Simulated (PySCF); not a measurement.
# C2H4GaN (SMILES N=C=[CH][GaH2]): MP2/ccECP-cc-pVTZ (core potential)

What is the vertical ionisation energy of C2H4GaN at MP2/ccECP-cc-pVTZ (core potential)? Input form: a Python script.

Program for the calculation: PySCF 2.14.0.

**1. The structure to begin with**

C2H4GaN has 8 atoms, charge 0, and is taken as a singlet. SMILES: `N=C=[CH][GaH2]`. Geometry: relaxed at PBE0-D4/def2-TZVP.

Bond lengths: N1–C2 1.214 Å, C2–C3 1.309 Å, C3–Ga4 1.931 Å, N1–H5 1.014 Å, C3–H6 1.084 Å, Ga4–H7 1.565 Å, Ga4–H8 1.565 Å. Angles: N1–C2–C3 173.8°, C2–C3–Ga4 119.1°, C2–N1–H5 119.2°, C2–C3–H6 118.2°, Ga4–C3–H6 122.7°, C3–Ga4–H7 118.3°, C3–Ga4–H8 118.1°, H7–Ga4–H8 123.7°.

**2. The energy at MP2/ccECP-cc-pVTZ (core potential)**

File job.py:

```python
# N=C=[CH][GaH2]
from pyscf import gto, scf, mp

mol = gto.Mole()
mol.atom = [
    ('N', (0.336900, 2.061700, -0.854600)),
    ('C', (0.365600, 1.114900, -0.096000)),
    ('C', (0.472300, 0.025700, 0.622800)),
    ('Ga', (-0.381300, -1.593600, 0.007200)),
    ('H', (-0.411400, 2.740600, -0.770200)),
    ('H', (1.040500, 0.073900, 1.545200)),
    ('H', (-0.231900, -2.886400, 0.876300)),
    ('H', (-1.190600, -1.536800, -1.330700)),
]
mol.ecp = 'ccecp'
mol.max_memory = 1860
mol.basis = 'ccecp-cc-pvtz'
mol.verbose = 3
mol.charge = 0
mol.build()

myscf = scf.RHF(mol)
myscf.conv_tol = 1e-10
myscf.kernel()
if not myscf.converged:
    myscf = myscf.newton().run(myscf.mo_coeff, myscf.mo_occ)

pt = mp.MP2(myscf).run()
e_final = pt.e_tot
print('E = %.10f Eh' % e_final)
```

The run is started by

```bash
$ OMP_NUM_THREADS=1 python job.py
```

The log of the run:

```text
converged SCF energy = -25.0220542604257
E(RMP2) = -25.6102762551098  E_corr = -0.588221994684084
E(SCS-RMP2) = -25.6126299160806  E_corr = -0.590575655654828
E = -25.6102762551 Eh
```

Wall time 24 s (1 thread of Arm Neoverse V1, shared host); peak memory 1.1 GiB.

**3. The doublet cation at the same level**

File input.xyz:

```xyz
8
C2H4GaN
N      0.336900     2.061700    -0.854600
C      0.365600     1.114900    -0.096000
C      0.472300     0.025700     0.622800
Ga    -0.381300    -1.593600     0.007200
H     -0.411400     2.740600    -0.770200
H      1.040500     0.073900     1.545200
H     -0.231900    -2.886400     0.876300
H     -1.190600    -1.536800    -1.330700
```

File input.py:

```python
from pyscf import gto, scf, mp

mol = gto.M(
    atom='input.xyz',
    verbose=4,
    spin=1,
    max_memory=1860,
    basis='ccecp-cc-pvtz',
    ecp='ccecp',
    charge=1,
)

myscf = scf.UHF(mol)
myscf.conv_tol = 1e-10
myscf.kernel()
if not myscf.converged:
    myscf = myscf.newton().run(myscf.mo_coeff, myscf.mo_occ)

pt = mp.MP2(myscf).run()
etot = pt.e_tot
print('E = %.10f Eh' % etot)
```

The run is started by

```bash
$ OMP_NUM_THREADS=1 python input.py
```

The log of the run:

```text
PySCF version 2.14.0

[... 148 lines left out ...]
converged SCF energy = -24.7260359782586  <S^2> = 0.89828363  2S+1 = 2.1431599
[... 1 line left out ...]
******** <class 'pyscf.mp.ump2.UMP2'> ********
nocc = (np.int64(10), np.int64(9)), nmo = (172, 172)
E(UMP2) = -25.2622289192621  E_corr = -0.536192941003563
E(SCS-UMP2) = -25.2648842568823  E_corr = -0.538848278623664
E_corr(same-spin) = -0.120672981439166
E_corr(oppo-spin) = -0.415519959564396
E = -25.2622289193 Eh
```

It took 2.1 min on 1 thread of Arm Neoverse V1, shared host; peak memory 1.8 GiB.

**4. What came out**

At MP2/ccECP-cc-pVTZ (core potential):

```
                                                                  quantity         value
                                             singlet C2H4GaN: total energy  -25.61028 Eh
                     singlet C2H4GaN: dipole moment (Hartree–Fock density)        1.54 D
                      singlet C2H4GaN: HOMO energy (Hartree–Fock orbitals)      -9.64 eV
                      singlet C2H4GaN: LUMO energy (Hartree–Fock orbitals)       0.98 eV
                    singlet C2H4GaN: HOMO–LUMO gap (Hartree–Fock orbitals)      10.62 eV
                                       singlet C2H4GaN: correlation energy    -588.2 mEh
                                              doublet cation: total energy  -25.26223 Eh
doublet cation: HOMO energy (Hartree–Fock orbitals) (highest over α and β)     -16.16 eV
 doublet cation: LUMO energy (Hartree–Fock orbitals) (lowest over α and β)      -6.62 eV
                                        doublet cation: correlation energy    -536.2 mEh
                         doublet cation: ⟨S²⟩ of the reference determinant         0.898
                        vertical ionisation energy (to the doublet cation)      9.471 eV
```

In words: Removing an electron at fixed nuclei costs 9.47 eV (914 kJ/mol). ⟨S²⟩ (doublet cation) is 0.90 where a pure doublet has 0.75: the reference is spin-contaminated. Mulliken charges (doublet cation) of the mean-field density run from -0.38 on C3 to +0.56 on Ga4.
